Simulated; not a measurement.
# ZrBr: a trial structure relaxed, part 2 of 2

The task: take a trial cell of ZrBr to zero force and stress.

DFT PBE, scalar-relativistic, plane waves, PAW. The steps go on from the part before.

### Step 4. Full relaxation

The end of the coarse run is made exact in the group found at a tolerance of 0.06 Å and reduced to its primitive cell.

File input.yaml:

```yaml
crystal:
  lattice:
    - [3.4396626225, 0.0, 0.0]
    - [0.0, 3.4396626225, 0.0]
    - [0.0, 0.0, 3.4396626225]
  atoms:
    - { symbol: Zr, position: [0.5, 0.5, 0.5] }
    - { symbol: Br, position: [0.0, 0.0, 0.0] }
basis:
  ecutwfc: 420
kpoints:
  mp_grid: { grid: [16, 16, 16] }
hamiltonian:
  xc: pbe
scf:
  occupations: { method: gaussian, width: 0.1 }
output:
  forces: true
  stress: true
  eigenvalues: true
relax:
  adjacent_minimum: "off"
  f_tol: 0.01
  max_steps: 80
  cell: { stress_tol: 0.05 }
```

Launch:

```bash
> dft run input.yaml --threads 1 --pin off --max-ram 2048MiB --backend cpu --events-out ev --progress --plain --runs-dir out
```

The log of the run (excerpt; [...] marks lines left out):

```text
Warning: RAYON_NUM_THREADS=1 ignored (pool sized by the plan → 1); use --threads N
[...]
Pseudopotentials: kind: paw
Pseudopotential: Zr, paw, valence charge 12, recommended cutoff 420 eV (normal), Zr.paw
Pseudopotential: Br, paw, valence charge 7, recommended cutoff 420 eV (normal), Br.paw
Functional definition: PBE
[...]
Crystal: 2 atoms, lattice volume = 40.696 Å³
Basis set: ecut = 420 eV, 799 PW (Γ), exchange–correlation on 48×48×48 points (8 copies of the dense FFT grid, shifted against one another)
Bands: 14, of which v1, the nominal top of the filled ones, is band 10 counted from 1 (9 counted from 0)
Symmetry: 48 space group operations
Space group: Pm-3m (ITA 221), of the structure as read, at distance tolerance 3.4e-5 Å
k-points: 165 of 4096
[...]
SCF iter   1: F=—  HF=-6967.204829 eV  |F-HF|=—  |Δ(HF+E_count)|=         —  Δρ=3.01e-3  dr2=2.18e-3  ethr=1.77e-3  ⟨swp⟩=5.7  Hψ=12104  notcnv=0
[...]
Fermi energy:    14.512625 eV
[...]
--- Forces (eV/Å), atoms counted from 1 ---
  atom   1  Zr     0.00000000     0.00000000     0.00000000
  atom   2  Br    -0.00000000    -0.00000000     0.00000000
[...]
--- Stress (GPa, compression-positive) ---
        0.027278       0.000000       0.000000
        0.000000       0.027278       0.000000
        0.000000       0.000000       0.027278
  P = ⅓ Tr σ = 0.0273 GPa (0.273 kbar)
--- Band table (eV; the first three rows and the last of 165) ---
  k-point 0: bands = ["-35.2719", "-13.2299", "-13.2299", "-13.2299", "-4.6402", "9.1876", "9.1876", "9.1876", "11.7410", "11.7410", "13.6058", "16.1568", "16.1568", "16.1568"]
[...]
--- Relaxed structure (1 steps of the walk, 1 accepted, 1 SCFs on fresh bases) ---
  F+E_penalty+E_count = -6967.20400424 eV   max|allowed force component| = 2.153e-29 eV/Å   (the final SCF, on the basis selected at the relaxed cell)
  cell:  # Å, volume = 40.6956 Å³
    - [3.4396626225, 0.0, 0.0]
    - [0.0, 3.4396626225, 0.0]
    - [0.0, 0.0, 3.4396626225]
  atoms:
    - { symbol: Zr, position: [0.5, 0.5, 0.5] }
    - { symbol: Br, position: [0.0, 0.0, 0.0] }
```

Wall time 5.9 s (1 thread of Intel Xeon 6975P-C (Granite Rapids), shared host); peak memory 0.44 GiB.

Relaxation path:

| step | energy from step 1 (eV/cell) | largest force component (eV/Å) | pressure (GPa) | volume (Å³) |
| --- | --- | --- | --- | --- |
| 1 | 0.0000 | 0.0000 | 0.03 | 40.70 |
| 2 | 0.0000 | 0.0000 | 0.03 | 40.70 |

Step 1 is the start. Step 2 repeats the geometry before it on a plane-wave basis chosen anew for that cell, so its energy need not be comparable with the rows above.

|  | before | after | change |
| --- | --- | --- | --- |
| a (Å) | 3.440 | 3.440 | 0.0 % |
| b (Å) | 3.440 | 3.440 | 0.0 % |
| c (Å) | 3.440 | 3.440 | 0.0 % |
| volume (Å³/atom) | 20.35 | 20.35 | 0.0 % |
| shortest distance (Å) | 2.979 | 2.979 | 0.0 % |
| space group (0.01 Å) | Pm-3m | Pm-3m | same |

The run keeps the 48 symmetry operations of the start, so it could not have lowered the symmetry.

### Step 5. Changing settings: dispersion d3bj, preconditioner local_kerker

input.yaml: that of step 4 with these lines changed.

```diff
@@ -14,8 +14,10 @@
   xc: pbe
+  dispersion: d3bj
 scf:
   occupations: { method: gaussian, width: 0.1 }
+  mixing: { preconditioner: local_kerker }
 output:
   forces: true
+  eigenvalues: true
   stress: true
-  eigenvalues: true
 relax:
```

Launch:

```bash
> dft run input.yaml --threads 1 --pin off --max-ram 2048MiB --backend cpu --events-out ev --progress --plain --runs-dir out
```

The log of the run (excerpt; [...] marks lines left out):

```text
Warning: RAYON_NUM_THREADS=1 ignored (pool sized by the plan → 1); use --threads N
[...]
[... 4 set-up lines as earlier in the session ...]
[...]
Crystal: 2 atoms, lattice volume = 40.696 Å³
Basis set: ecut = 420 eV, 799 PW (Γ), exchange–correlation on 48×48×48 points (8 copies of the dense FFT grid, shifted against one another)
Bands: 14, of which v1, the nominal top of the filled ones, is band 10 counted from 1 (9 counted from 0)
[... 2 set-up lines as earlier in the session ...]
k-points: 165 of 4096
[...]
SCF iter   1: F=—  HF=-6968.152817 eV  |F-HF|=—  |Δ(HF+E_count)|=         —  Δρ=3.01e-3  dr2=2.18e-3  ethr=1.77e-3  ⟨swp⟩=5.7  Hψ=12104  notcnv=0
[...]
--- Stress (GPa, compression-positive) ---
       -0.010434       0.000000      -0.000000
        0.000000      -0.010434      -0.000000
       -0.000000      -0.000000      -0.010434
  P = ⅓ Tr σ = -0.0104 GPa (-0.104 kbar)
--- Band table (eV; the first three rows and the last of 165) ---
  k-point 0: bands = ["-34.3059", "-12.2643", "-12.2643", "-12.2643", "-4.0691", "9.9733", "9.9733", "9.9733", "12.3986", "12.3986", "14.7920", "17.1152", "17.1152", "17.1152"]
[...]
--- Relaxed structure (4 steps of the walk, 4 accepted, 1 SCFs on fresh bases) ---
  F+E_penalty+E_count = -6968.17738342 eV   max|allowed force component| = 6.640e-30 eV/Å   (the final SCF, on the basis selected at the relaxed cell)
  cell:  # Å, volume = 38.7100 Å³
    - [3.382785075102943, -7.061743129419866e-34, -8.9876730738071e-34]
    - [-6.4197664812907865e-34, 3.382785075102943, 0.0]
    - [-6.419766481290786e-34, 0.0, 3.382785075102943]
  atoms:
    - { symbol: Zr, position: [0.5, 0.5, 0.5] }
    - { symbol: Br, position: [1.39979567457352e-34, 2.334029040913861e-47, 2.3329927909581715e-36] }
```

Wall time 12 s (1 thread of Intel Xeon 6975P-C (Granite Rapids), shared host); peak memory 0.44 GiB.

| run | ending | energy change | pressure (GPa) | gap (eV) | force (eV/Å) | cycles | time |
| --- | --- | --- | --- | --- | --- | --- | --- |
| step 4 | converged | 0 | 0.0 | 0.00 | 0.00 | - | 5.9 s |
| variant | converged | -486.7 meV/atom (offset of the dispersion model) | 0.0 | 0.00 | 0.00 | - | 12 s |

Changing the dispersion term and mixing moves the energy by -486.7 meV/atom, and the final volume goes from 40.70 to 38.71 Å³. The dispersion term adds attraction between atoms. Cost: 12 s against 5.9 s.

### Step 6. Summary of results

The summary covers parts 1 to 2. Changes of volume or cell count from the first structure of part 1.

```
                              quantity                                                                      value
symmetry at the end (tolerance 0.05 Å)                                                space group Pm-3m (No. 221)
                     conventional cell  a = 3.440 Å, b = 3.440 Å, c = 3.440 Å, α = 90.00°, β = 90.00°, γ = 90.00°
                                volume                                                              20.35 Å³/atom
              energy over the elements                                                              -0.09 eV/atom
                       gap on the mesh                                                               none (metal)
```

In words: The space group Pm-3m (No. 221) is kept, and the volume per atom shrinks by 18.8 % from the first guess. It lies below the elements, which doesn't yet make it stable: competing phases were not computed in this session. No finished test with a distortion of lower symmetry is shown, so the end may be a saddle point. Spin polarisation is off in the runs that give these values; a magnetic solution could lie lower.
